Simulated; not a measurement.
# BeZnSe2: what a guessed cell relaxes into, part 2 of 3

Aim: relax a trial structure of BeZnSe2 and see where it ends.

DFT PBE, scalar-relativistic, plane waves, PAW.

## (4) Full relaxation

The end of the coarse run is made exact in the group found at a tolerance of 0.06 Å and reduced to its primitive cell.

The input, input.yaml:

```yaml
crystal:
  lattice:
    - [4.6603132532, 0.0, 0.0]
    - [-2.3301566266, 4.0359496669, 0.0]
    - [0.0, 0.0, 5.5228816526]
  atoms:
    - { symbol: Be, position: [0.3333333333, 0.6666666667, 0.0] }
    - { symbol: Zn, position: [0.6666666667, 0.3333333333, 0.5] }
    - { symbol: Se, position: [0.6666666667, 0.3333333333, 0.0] }
    - { symbol: Se, position: [0.0, 0.0, 0.0] }
basis:
  ecutwfc: 420
kpoints:
  mp_grid: { grid: [12, 12, 8] }
hamiltonian:
  xc: pbe
scf:
  occupations: { method: gaussian, width: 0.1 }
output:
  forces: true
  stress: true
  eigenvalues: true
  write_density: true
  write_potential: true
  elf: true
  volumetric_format: npy
relax:
  adjacent_minimum: "off"
  f_tol: 0.01
  max_steps: 80
  cell: { stress_tol: 0.05 }
```

On the command line:

```console
$ dft run input.yaml --threads 1 --pin off --max-ram 2560MiB --backend cpu --events-out ev --progress --plain --runs-dir out
```

Standard output:

```text
Warning: RAYON_NUM_THREADS=1 ignored (pool sized by the plan → 1); use --threads N
Engine: dft, x86_64-unknown-linux-gnu
Pseudopotentials: kind: paw
Pseudopotential: Be, paw, valence charge 2, recommended cutoff 420 eV (normal), Be.paw
Pseudopotential: Zn, paw, valence charge 12, recommended cutoff 420 eV (normal), Zn.paw
Pseudopotential: Se, paw, valence charge 16, recommended cutoff 420 eV (normal), Se.paw
Functional definition: PBE
  parameter kappa = 0.804
  parameter beta = 0.06672455060314922
  exchange = pbe_x(kappa = kappa, mu = beta*pi^2/3)
  correlation = pbe_c(beta = beta)
Crystal: 4 atoms, lattice volume = 103.879 Å³
Basis set: ecut = 420 eV, 2029 PW (Γ), exchange–correlation on 64×64×80 points (8 copies of the dense FFT grid, shifted against one another)
Bands: 28, of which v1, the nominal top of the filled ones, is band 23 counted from 1 (22 counted from 0)
Symmetry: 12 space group operations
Space group: P-6m2 (ITA 187), of the structure as read, at distance tolerance 4.7e-5 Å
k-points: 95 of 1152 (time reversal used)
Non-local potential: Be, projectors of the file, l = 0: 2, l = 1: 2, l = 2: 1
Non-local potential: Zn, projectors of the file, l = 0: 2, l = 1: 2, l = 2: 3, l = 3: 1
Non-local potential: Se, projectors of the file, l = 0: 2, l = 1: 2, l = 2: 3, l = 3: 1
PAW form: soft (Blöchl's): semilocal exchange-correlation on the pseudo side does not see the compensation charge
PAW one-centre angular grid: Be, 110 points (default); XC on 64 Gauss nodes
PAW one-centre angular grid: Zn, 590 points (default); XC on 64 Gauss nodes
PAW one-centre angular grid: Se, 590 points (default); XC on 64 Gauss nodes
Initial density: superposition of atomic densities (neutral atoms: chi_scale 0, normalization atom), corrected by the library's trained network
Initial wavefunctions: pseudopotential atomic-orbital guess
Functional: x = pbe(κ = 0.804, μ = 0.2195149727645171), c = pbe(β = 0.06672455060314922)
SCF iter   1: F=—  HF=-14347.364526 eV  |F-HF|=—  |Δ(HF+E_count)|=         —  Δρ=4.28e-3  dr2=5.44e-2  ethr=1.77e-3  ⟨swp⟩=6.0  Hψ=11577  notcnv=0
preconditioner: auto → LDOS  [metal: Δε(μ)=0.007 eV  Ē_g=8.652 eV  σ=0.100 eV  W_gap=0.04  n_scr=22 (ndim 8)  ℏωp=18.6 eV  f_vac=0.150  D(μ)=1.88/eV (n_scr^D=8)  β→1.0]
SCF iter   2: F=—  HF=-14347.355678 eV  |F-HF|=—  |Δ(HF+E_count)|=   8.85e-3  Δρ=1.75e-3  dr2=3.80e-3  ethr=1.18e-4  ⟨swp⟩=2.0  Hψ=4080  notcnv=0  defer=47
SCF iter   3: F=—  HF=-14347.355446 eV  |F-HF|=—  |Δ(HF+E_count)|=   2.32e-4  Δρ=7.30e-4  dr2=8.76e-4  ethr=8.26e-6  ⟨swp⟩=2.0  Hψ=4333  notcnv=0  defer=47
SCF iter   4: F=—  HF=-14347.355334 eV  |F-HF|=—  |Δ(HF+E_count)|=   1.12e-4  Δρ=5.64e-4  dr2=2.48e-4  ethr=1.90e-6  ⟨swp⟩=2.0  Hψ=4325  notcnv=0  defer=47
SCF iter   5: F=—  HF=-14347.355229 eV  |F-HF|=—  |Δ(HF+E_count)|=   1.05e-4  Δρ=7.49e-5  dr2=1.07e-5  ethr=5.38e-7  ⟨swp⟩=2.0  Hψ=3616  notcnv=0  defer=47
SCF iter   6: F=—  HF=-14347.355226 eV  |F-HF|=—  |Δ(HF+E_count)|=   3.23e-6  Δρ=3.24e-5  dr2=2.28e-6  ethr=2.33e-8  ⟨swp⟩=2.0  Hψ=4329  notcnv=0  defer=47
SCF iter   7: F=—  HF=-14347.355227 eV  |F-HF|=—  |Δ(HF+E_count)|=   1.32e-6  Δρ=7.72e-6  dr2=1.20e-7  ethr=4.97e-9  ⟨swp⟩=2.0  Hψ=3488  notcnv=0  defer=47
SCF iter   8: F=-14347.355227 eV  HF=-14347.355227 eV  |F-HF|=2.55e-8  |Δ(HF+E_count)|=   4.57e-8  Δρ=2.84e-6  dr2=1.81e-8  ethr=2.17e-10  ⟨swp⟩=10.9  Hψ=19597  notcnv=0
SCF 1 converged in 8 iterations: F = -14347.355227 eV  dr2 = 1.81e-8
relax step   1: F+E_penalty+E_count = -14347.35522714 eV  Δ(F+E_penalty+E_count) = +0.000e0 eV  max|allowed force component| = 7.633e-17 eV/Å  Δτ_max = 0.0000 Å  P = -0.081 GPa  Ω = 103.879 Å³  (8 SCF iters, dr2 threshold 1.00e-7 eV, accepted)
Crystal: 4 atoms, lattice volume = 104.025 Å³
Basis set: ecut = 420 eV, 2017 PW (Γ), exchange–correlation on 64×64×80 points (8 copies of the dense FFT grid, shifted against one another)
Initial density: handed on by an earlier stage of this run
Initial wavefunctions: those handed on with the density
iter 1 solved again at ethr=2.79e-6 eV; its pass at ethr=3.10e-3 eV (dr2=1.28e-3 eV) is discarded
SCF iter   1: F=—  HF=-14347.392909 eV  |F-HF|=—  |Δ(HF+E_count)|=         —  Δρ=1.13e-3  dr2=1.38e-3  ethr=2.79e-6  ⟨swp⟩=2.0  Hψ=16203  notcnv=0
preconditioner: auto → LDOS  [metal: Δε(μ)=0.005 eV  Ē_g=8.579 eV  σ=0.100 eV  W_gap=0.03  n_scr=22 (ndim 8)  ℏωp=18.6 eV  f_vac=0.148  D(μ)=2.12/eV (n_scr^D=8)  β→1.0]
SCF iter   2: F=—  HF=-14347.393064 eV  |F-HF|=—  |Δ(HF+E_count)|=   1.55e-4  Δρ=1.04e-3  dr2=6.71e-4  ethr=2.79e-6  ⟨swp⟩=2.1  Hψ=4410  notcnv=0
SCF iter   3: F=—  HF=-14347.392856 eV  |F-HF|=—  |Δ(HF+E_count)|=   2.08e-4  Δρ=5.87e-4  dr2=2.28e-4  ethr=1.46e-6  ⟨swp⟩=3.1  Hψ=4286  notcnv=0
SCF iter   4: F=—  HF=-14347.392774 eV  |F-HF|=—  |Δ(HF+E_count)|=   8.24e-5  Δρ=1.95e-4  dr2=2.92e-5  ethr=4.96e-7  ⟨swp⟩=2.0  Hψ=3421  notcnv=0
SCF iter   5: F=—  HF=-14347.392763 eV  |F-HF|=—  |Δ(HF+E_count)|=   1.07e-5  Δρ=4.39e-5  dr2=1.80e-6  ethr=6.35e-8  ⟨swp⟩=2.0  Hψ=3832  notcnv=0
SCF iter   6: F=-14347.392762 eV  HF=-14347.392762 eV  |F-HF|=6.05e-8  |Δ(HF+E_count)|=   4.23e-7  Δρ=8.38e-6  dr2=6.84e-8  ethr=8.70e-10  ⟨swp⟩=10.6  Hψ=24980  notcnv=0
SCF 2 converged in 6 iterations: F = -14347.392762 eV  dr2 = 6.84e-8
relax step   2: F+E_penalty+E_count = -14347.39276234 eV  Δ(F+E_penalty+E_count) = -3.754e-2 eV  max|allowed force component| = 7.864e-17 eV/Å  Δτ_max = 0.0000 Å  P = -0.641 GPa  Ω = 104.025 Å³  energy of the carried Pulay correction = -1.048e-5 eV  (6 SCF iters, dr2 threshold 4.00e-7 eV, accepted)
Crystal: 4 atoms, lattice volume = 100.489 Å³
Basis set: ecut = 420 eV, 1967 PW (Γ), exchange–correlation on 64×64×80 points (8 copies of the dense FFT grid, shifted against one another)
iter 1 solved again at ethr=1.91e-5 eV; its pass at ethr=3.10e-3 eV (dr2=8.80e-3 eV) is discarded
SCF iter   1: F=—  HF=-14347.414680 eV  |F-HF|=—  |Δ(HF+E_count)|=         —  Δρ=1.84e-3  dr2=8.52e-3  ethr=1.91e-5  ⟨swp⟩=2.1  Hψ=16459  notcnv=0
preconditioner: auto → LDOS  [metal: Δε(μ)=0.026 eV  Ē_g=8.686 eV  σ=0.100 eV  W_gap=0.14  n_scr=20 (ndim 8)  ℏωp=18.9 eV  f_vac=0.134  D(μ)=2.37/eV (n_scr^D=20)  β→1.0]
SCF iter   2: F=—  HF=-14347.413046 eV  |F-HF|=—  |Δ(HF+E_count)|=   1.63e-3  Δρ=5.40e-4  dr2=4.60e-4  ethr=1.85e-5  ⟨swp⟩=2.0  Hψ=3164  notcnv=0
SCF iter   3: F=—  HF=-14347.413061 eV  |F-HF|=—  |Δ(HF+E_count)|=   1.51e-5  Δρ=2.68e-4  dr2=1.06e-4  ethr=1.00e-6  ⟨swp⟩=2.0  Hψ=4388  notcnv=0
SCF iter   4: F=—  HF=-14347.413064 eV  |F-HF|=—  |Δ(HF+E_count)|=   3.58e-6  Δρ=3.33e-4  dr2=5.42e-5  ethr=2.30e-7  ⟨swp⟩=3.0  Hψ=4847  notcnv=0
SCF iter   5: F=—  HF=-14347.413038 eV  |F-HF|=—  |Δ(HF+E_count)|=   2.66e-5  Δρ=5.03e-5  dr2=2.24e-6  ethr=1.18e-7  ⟨swp⟩=3.0  Hψ=3705  notcnv=0
SCF iter   6: F=-14347.413038 eV  HF=-14347.413038 eV  |F-HF|=1.47e-7  |Δ(HF+E_count)|=   6.63e-8  Δρ=1.98e-5  dr2=3.79e-7  ethr=8.70e-10  ⟨swp⟩=13.1  Hψ=28715  notcnv=0
SCF 3 converged in 6 iterations: F = -14347.413038 eV  dr2 = 3.79e-7
relax step   3: F+E_penalty+E_count = -14347.41303779 eV  Δ(F+E_penalty+E_count) = -2.028e-2 eV  max|allowed force component| = 2.486e-17 eV/Å  Δτ_max = 0.0000 Å  P = -0.059 GPa  Ω = 100.489 Å³  energy of the carried Pulay correction = +4.236e-4 eV  (6 SCF iters, dr2 threshold 4.00e-7 eV, accepted)
Crystal: 4 atoms, lattice volume = 99.377 Å³
Basis set: ecut = 420 eV, 1907 PW (Γ), exchange–correlation on 64×64×80 points (8 copies of the dense FFT grid, shifted against one another)
iter 1 solved again at ethr=8.57e-6 eV; its pass at ethr=3.10e-3 eV (dr2=3.94e-3 eV) is discarded
SCF iter   1: F=—  HF=-14347.415864 eV  |F-HF|=—  |Δ(HF+E_count)|=         —  Δρ=1.03e-3  dr2=3.50e-3  ethr=8.57e-6  ⟨swp⟩=2.5  Hψ=15686  notcnv=0
preconditioner: auto → LDOS  [metal: Δε(μ)=0.016 eV  Ē_g=8.740 eV  σ=0.100 eV  W_gap=0.09  n_scr=20 (ndim 8)  ℏωp=19.0 eV  f_vac=0.128  D(μ)=2.16/eV (n_scr^D=20)  β→1.0]
SCF iter   2: F=—  HF=-14347.415143 eV  |F-HF|=—  |Δ(HF+E_count)|=   7.21e-4  Δρ=5.74e-4  dr2=2.00e-4  ethr=7.61e-6  ⟨swp⟩=2.0  Hψ=3674  notcnv=0
SCF iter   3: F=—  HF=-14347.415348 eV  |F-HF|=—  |Δ(HF+E_count)|=   2.05e-4  Δρ=7.96e-4  dr2=4.58e-4  ethr=4.36e-7  ⟨swp⟩=3.0  Hψ=4925  notcnv=0
SCF iter   4: F=—  HF=-14347.415111 eV  |F-HF|=—  |Δ(HF+E_count)|=   2.37e-4  Δρ=1.40e-4  dr2=1.15e-5  ethr=4.36e-7  ⟨swp⟩=3.0  Hψ=4158  notcnv=0
SCF iter   5: F=—  HF=-14347.415107 eV  |F-HF|=—  |Δ(HF+E_count)|=   3.52e-6  Δρ=2.03e-5  dr2=5.36e-7  ethr=2.50e-8  ⟨swp⟩=2.0  Hψ=4406  notcnv=0
SCF iter   6: F=-14347.415107 eV  HF=-14347.415107 eV  |F-HF|=7.12e-8  |Δ(HF+E_count)|=   9.57e-8  Δρ=5.65e-6  dr2=7.92e-8  ethr=8.70e-10  ⟨swp⟩=13.2  Hψ=28966  notcnv=0
SCF 4 converged in 6 iterations: F = -14347.415107 eV  dr2 = 7.92e-8
relax step   4: F+E_penalty+E_count = -14347.41510696 eV  Δ(F+E_penalty+E_count) = -2.069e-3 eV  max|allowed force component| = 9.021e-17 eV/Å  Δτ_max = 0.0000 Å  P = +0.072 GPa  Ω = 99.377 Å³  energy of the carried Pulay correction = +5.643e-4 eV  (6 SCF iters, dr2 threshold 4.00e-7 eV, accepted)
Crystal: 4 atoms, lattice volume = 99.656 Å³
iter 1 solved again at ethr=1.22e-7 eV; its pass at ethr=3.10e-3 eV (dr2=5.59e-5 eV) is discarded
SCF iter   1: F=—  HF=-14347.415129 eV  |F-HF|=—  |Δ(HF+E_count)|=         —  Δρ=1.30e-4  dr2=4.43e-5  ethr=1.22e-7  ⟨swp⟩=3.1  Hψ=15756  notcnv=0
preconditioner: auto → LDOS  [metal: Δε(μ)=0.014 eV  Ē_g=8.752 eV  σ=0.100 eV  W_gap=0.08  n_scr=20 (ndim 8)  ℏωp=19.0 eV  f_vac=0.128  D(μ)=2.32/eV (n_scr^D=20)  β→1.0]
SCF iter   2: F=—  HF=-14347.415137 eV  |F-HF|=—  |Δ(HF+E_count)|=   7.91e-6  Δρ=3.37e-5  dr2=2.32e-6  ethr=9.64e-8  ⟨swp⟩=2.0  Hψ=3109  notcnv=0
SCF iter   3: F=—  HF=-14347.415138 eV  |F-HF|=—  |Δ(HF+E_count)|=   7.36e-7  Δρ=1.67e-5  dr2=2.50e-7  ethr=5.05e-9  ⟨swp⟩=2.3  Hψ=4481  notcnv=0
SCF iter   4: F=—  HF=-14347.415138 eV  |F-HF|=—  |Δ(HF+E_count)|=   4.50e-9  Δρ=1.14e-5  dr2=1.16e-7  ethr=5.43e-10  ⟨swp⟩=3.0  Hψ=5220  notcnv=0
SCF iter   5: F=-14347.415138 eV  HF=-14347.415138 eV  |F-HF|=1.65e-8  |Δ(HF+E_count)|=   5.39e-8  Δρ=5.45e-6  dr2=1.54e-8  ethr=3.99e-11  ⟨swp⟩=7.6  Hψ=22097  notcnv=0
SCF 5 converged in 5 iterations: F = -14347.415138 eV  dr2 = 1.54e-8
relax step   5: F+E_penalty+E_count = -14347.41513760 eV  Δ(F+E_penalty+E_count) = -3.064e-5 eV  max|allowed force component| = 7.401e-17 eV/Å  Δτ_max = 0.0000 Å  P = -0.002 GPa  Ω = 99.656 Å³  energy of the carried Pulay correction = +5.294e-4 eV  (5 SCF iters, dr2 threshold 1.83e-8 eV, accepted)
Basis set: ecut = 420 eV, 1907 PW (Γ), exchange–correlation on 64×64×72 points (8 copies of the dense FFT grid, shifted against one another)
Initial wavefunctions: pseudopotential atomic-orbital guess (no wavefunctions were taken with the density)
iter 1 solved again at ethr=3.68e-7 eV; its pass at ethr=3.10e-3 eV (dr2=1.69e-4 eV) is discarded
SCF iter   1: F=—  HF=-14347.411978 eV  |F-HF|=—  |Δ(HF+E_count)|=         —  Δρ=3.55e-4  dr2=5.70e-6  ethr=3.68e-7  ⟨swp⟩=2.8  Hψ=17222  notcnv=0
preconditioner: auto → LDOS  [metal: Δε(μ)=0.011 eV  Ē_g=8.751 eV  σ=0.100 eV  W_gap=0.06  n_scr=20 (ndim 8)  ℏωp=19.0 eV  f_vac=0.125  D(μ)=2.30/eV (n_scr^D=20)  β→1.0]
SCF iter   2: F=—  HF=-14347.414576 eV  |F-HF|=—  |Δ(HF+E_count)|=   2.60e-3  Δρ=7.98e-5  dr2=4.77e-6  ethr=1.24e-8  ⟨swp⟩=3.2  Hψ=5640  notcnv=0
SCF iter   3: F=—  HF=-14347.414571 eV  |F-HF|=—  |Δ(HF+E_count)|=   5.55e-6  Δρ=6.69e-5  dr2=2.66e-6  ethr=1.04e-8  ⟨swp⟩=2.0  Hψ=3694  notcnv=0
SCF iter   4: F=—  HF=-14347.414575 eV  |F-HF|=—  |Δ(HF+E_count)|=   4.19e-6  Δρ=1.90e-5  dr2=2.57e-7  ethr=5.77e-9  ⟨swp⟩=2.0  Hψ=3435  notcnv=0
SCF iter   5: F=—  HF=-14347.414576 eV  |F-HF|=—  |Δ(HF+E_count)|=   6.05e-7  Δρ=4.86e-6  dr2=3.76e-8  ethr=5.58e-10  ⟨swp⟩=2.1  Hψ=3770  notcnv=0
SCF iter   6: F=—  HF=-14347.414576 eV  |F-HF|=—  |Δ(HF+E_count)|=   2.06e-8  Δρ=8.50e-7  dr2=1.60e-9  ethr=8.18e-11  ⟨swp⟩=2.0  Hψ=4390  notcnv=0
SCF iter   7: F=—  HF=-14347.414576 eV  |F-HF|=—  |Δ(HF+E_count)|=   1.13e-9  Δρ=2.14e-7  dr2=8.48e-11  ethr=3.48e-12  ⟨swp⟩=2.0  Hψ=4868  notcnv=0
SCF iter   8: F=-14347.414576 eV  HF=-14347.414576 eV  |F-HF|=0.00e0  |Δ(HF+E_count)|=  1.06e-10  Δρ=4.74e-8  dr2=3.63e-12  ethr=1.00e-12  ⟨swp⟩=5.7  Hψ=12458  notcnv=0
SCF 6 converged in 8 iterations: F = -14347.414576 eV  dr2 = 3.63e-12
relax step   6: F+E_penalty+E_count = -14347.41457570 eV  Δ(F+E_penalty+E_count) = +5.619e-4 eV  max|allowed force component| = 7.864e-17 eV/Å  Δτ_max = 0.0000 Å  P = -0.002 GPa  Ω = 99.656 Å³  stress off target by 6.26e-3 GPa  SCF on the basis re-selected at this cell (its energy is not comparable with the rows above)  (8 SCF iters)
basis re-selected at this cell: Δ(F+E_penalty+E_count) = +5.619e-4 eV, ΔP = -0.000 GPa vs the last step (what re-selecting the basis moved, of the pressure what is left beyond the Pulay correction that the steps carried, after the strain that the cell walked since its last selection, with what the two solves' SCF thresholds leave and, on support functions, any second-order correction that the steps lacked; it is no measure of the basis error at this ecutwfc). The dense FFT grid was sized anew with the basis: this SCF ran on 32×32×36 points, the steps before it on 32×32×40, so part of this shift can come from that change (see relax.cell in the input reference). This SCF's stress stands 6.26e-3 GPa from its target on what of the cell is left free (relax.cell.stress_tol is 5.00e-2 GPa) and its largest allowed force component is 7.86e-17 eV/Å (relax.f_tol is 1.00e-2 eV/Å): within both
SCF converged after 8 iterations
Free energy (F): -14347.414576 eV
Harris-Foulkes:  -14347.414576 eV  (|F-HF|=0.00e0)
Internal energy: -14347.403029 eV  (E = F + TS)
E sigma→0 (E₀):  -14347.408802 eV
Entropy (-TS):   -0.011547 eV (-2.887 meV/atom)
Fermi energy:    5.887825 eV
--- Per-component energies (eV) ---
  E_band       = -860.076113
  E_kinetic    = 379.533880
  E_local      = -7971.481970  (includes V_loc(G=0)·N_el)
  E_nonlocal   = -571.198454
  E_hartree    = 3763.869580
  E_xc         = -361.017635
  E_vxc        = -263.140571  (∫ρ·V_xc dr)
  E_paw        = -5710.051444  (= ΣΔE_a)
  E_vpaw       = 38.473447  (= ΣTr[D̂ρ^β])
  E_aug_tail   = -0.001556  (compensation charges beyond the density's cutoff)
  E_ewald      = -3877.055428
  E_smearing   = -0.011547  (= −TS)
  E_closure    = 0.000000  (closes the sum)
  Σ components = -14347.414576   (vs F -14347.414576, Δ=0.00e0)
--- Forces (eV/Å), atoms counted from 1 ---
  atom   1  Be     0.00000000     0.00000000     0.00000000
  atom   2  Zn     0.00000000    -0.00000000     0.00000000
  atom   3  Se     0.00000000    -0.00000000     0.00000000
  atom   4  Se     0.00000000     0.00000000     0.00000000
  max |Σ_I F_I| component: 6.48e-17 eV/Å
--- Stress (GPa, compression-positive) ---
        0.000437       0.000000       0.000000
        0.000000       0.000437       0.000000
        0.000000       0.000000      -0.006262
  P = ⅓ Tr σ = -0.0018 GPa (-0.018 kbar)
--- Band table (eV; the first three rows and the last of 95) ---
  k-point 0: bands = ["-42.8261", "-42.8261", "-42.7936", "-42.7936", "-42.7848", "-42.1844", "-42.1844", "-42.0326", "-42.0326", "-41.9828", "-9.4573", "-5.2299", "-1.0420", "-1.0420", "-1.0399", "-1.0399", "-0.9369", "0.8657", "0.9878", "0.9878", "3.1664", "3.3988", "3.3988", "5.1793", "5.6673", "9.5253", "11.2583", "11.2583"]
  k-point 1: bands = ["-42.8261", "-42.8261", "-42.7936", "-42.7936", "-42.7848", "-42.1844", "-42.1844", "-42.0326", "-42.0326", "-41.9828", "-9.4473", "-5.2180", "-1.0525", "-1.0525", "-1.0408", "-1.0408", "-1.0196", "0.5861", "1.0137", "1.0137", "3.4091", "3.4091", "3.6987", "5.1589", "5.7123", "9.4303", "10.8211", "10.8211"]
  k-point 2: bands = ["-42.8261", "-42.8261", "-42.7936", "-42.7936", "-42.7847", "-42.1844", "-42.1844", "-42.0326", "-42.0326", "-41.9828", "-9.4228", "-5.1880", "-1.2452", "-1.0804", "-1.0804", "-1.0393", "-1.0393", "0.1974", "1.0755", "1.0755", "3.4351", "3.4351", "4.6759", "5.1715", "5.9279", "9.2261", "10.1565", "10.1565"]
  k-point 94: bands = ["-42.8264", "-42.8261", "-42.7936", "-42.7936", "-42.7847", "-42.1844", "-42.1841", "-42.0326", "-42.0326", "-41.9827", "-8.1299", "-7.3638", "-1.5139", "-1.4956", "-1.0592", "-1.0328", "-1.0311", "-0.5921", "0.9073", "3.1922", "3.3537", "3.5792", "5.4480", "6.6549", "8.5179", "8.5817", "9.5760", "10.8530"]
--- Relaxed structure (5 steps of the walk, 5 accepted, 1 SCFs on fresh bases) ---
  F+E_penalty+E_count = -14347.41457570 eV   max|allowed force component| = 7.864e-17 eV/Å   (the final SCF, on the basis selected at the relaxed cell)
  cell:  # Å, volume = 99.6555 Å³
    - [4.719371952784948, 3.8186518191045213e-34, 0.0]
    - [-2.359685976392474, 4.087096001019539, 0.0]
    - [0.0, 0.0, 5.166570490096851]
  atoms:
    - { symbol: Be, position: [0.33333333333333337, 0.6666666666666666, 0.0] }
    - { symbol: Zn, position: [0.6666666666666666, 0.33333333333333326, 0.5] }
    - { symbol: Se, position: [0.6666666666666666, 0.33333333333333326, 0.0] }
    - { symbol: Se, position: [1.7347234758152484e-17, -9.251858538489118e-17, 0.0] }
```

It took 2.5 min on 1 thread of Intel Xeon Platinum 8488C (Sapphire Rapids), shared host; peak memory 0.57 GiB.

The steps of the relaxation:

```
step  E - E(step 1) (eV/cell)  largest force component (eV/Å)  pressure (GPa)  volume (Å³)
   1                   0.0000                          0.0000           -0.08       103.88
   2                  -0.0375                          0.0000           -0.64       104.03
   3                  -0.0578                          0.0000           -0.06       100.49
   4                  -0.0599                          0.0000            0.07        99.38
   5                  -0.0599                          0.0000            0.00        99.66
   6                  -0.0593                          0.0000            0.00        99.66
```

Step 1 is the start. Step 6 repeats the geometry before it on a plane-wave basis chosen anew for that cell, so its energy need not be comparable with the rows above.

|  | before | after | change |
| --- | --- | --- | --- |
| a (Å) | 4.660 | 4.719 | +1.3 % |
| b (Å) | 4.660 | 4.719 | +1.3 % |
| c (Å) | 5.523 | 5.167 | -6.5 % |
| volume (Å³/atom) | 25.97 | 24.91 | -4.1 % |
| shortest distance (Å) | 2.691 | 2.583 | -4.0 % |
| space group (0.01 Å) | P-6m2 | P-6m2 | same |

The run keeps the 12 symmetry operations of the start, so it could not have lowered the symmetry.

Density in a lattice plane of the grid's cell (edges 4.72 and 4.72 Å, at 0.000 of the third edge), which holds Be and Se.

Ten even steps from ' ' (0.05 e/Å³) to '@' (45.31 e/Å³):
```
**--                                      ..--**
..                                          ::::
                                                
                                                
                                                
                                                
                                                
                                                
                                                
                                                
                                ......          
                              ::====::..        
                            ::++%%##::          
                          ..--####==..          
                          ..::--::..            
                                                
                                                
..::::                                          
****--..                                      --
@@##::                                      ::##
```
Columns run along the first of these edges and rows up along the second, over one cell in 24 and 20 even steps from the bottom left corner. Atoms in the plane (fractional): Be at (0.33, 0.67), Se at (0.67, 0.33), Se at (0.00, 1.00).

ELF in the same plane.

Ten even steps from ' ' (0.00) to '@' (0.79):
```
::==##@@@@##**====++**####**++==++**%%@@@@##==::
**%%@@@@%%##**++****######****++**##%%@@@@##**++
%%@@@@%%######################**##%%%%@@@@%%%%%%
%%%%############++----==**##########%%%%%%%%%%%%
********##%%**::      ::**%%##**********######**
====++**##**::        --**##**++================
====**####--        ..++##**++==================
++****##**::      ..==####**++++**************++
##**####**==::::--++##########%%%%%%%%%%%%%%%%##
##########******##########%%@@@@@@@@@@@@@@@@@@%%
##****##########******##%%@@@@@@%%####%%@@@@@@%%
++++++**######**++++**%%@@@@@@**==--++%%@@@@%%##
====++**####**++====**%%@@@@**--::::++%%@@@@##++
==++##%%%%##**==--==##@@@@%%==::::==##@@@@##++--
**%%%%@@%%%%**==--++##@@@@##++==++##@@@@##++--==
%%@@@@@@@@%%**==--++##@@@@@@%%%%@@@@%%##====++##
%%%%%%%%@@%%##==--++##@@@@@@@@@@@@%%**====++##%%
**++**##%%%%##==--==##%%@@@@@@%%##++====**%%%%##
::::==##%%%%**==--==**%%%%%%%%**++====**%%%%##==
..::++%%@@%%**==--==**######**==--==**%%@@%%++::
```
Columns run along the first of these edges and rows up along the second, over one cell in 24 and 20 even steps from the bottom left corner. Atoms in the plane (fractional): Be at (0.33, 0.67), Se at (0.67, 0.33), Se at (0.00, 1.00).

Both are smooth fields of the valence electrons: close to the nuclei they are not physical.

The highest ELF values outside the cores: 0.87 beside Se, off the lines to its neighbours, 1.0 Å from Se; 0.81 in the shell around Se, 0.8 Å from Se; 0.63 in the shell around Be, 0.9 Å from Be.

(Continued in part 3 of 3.)
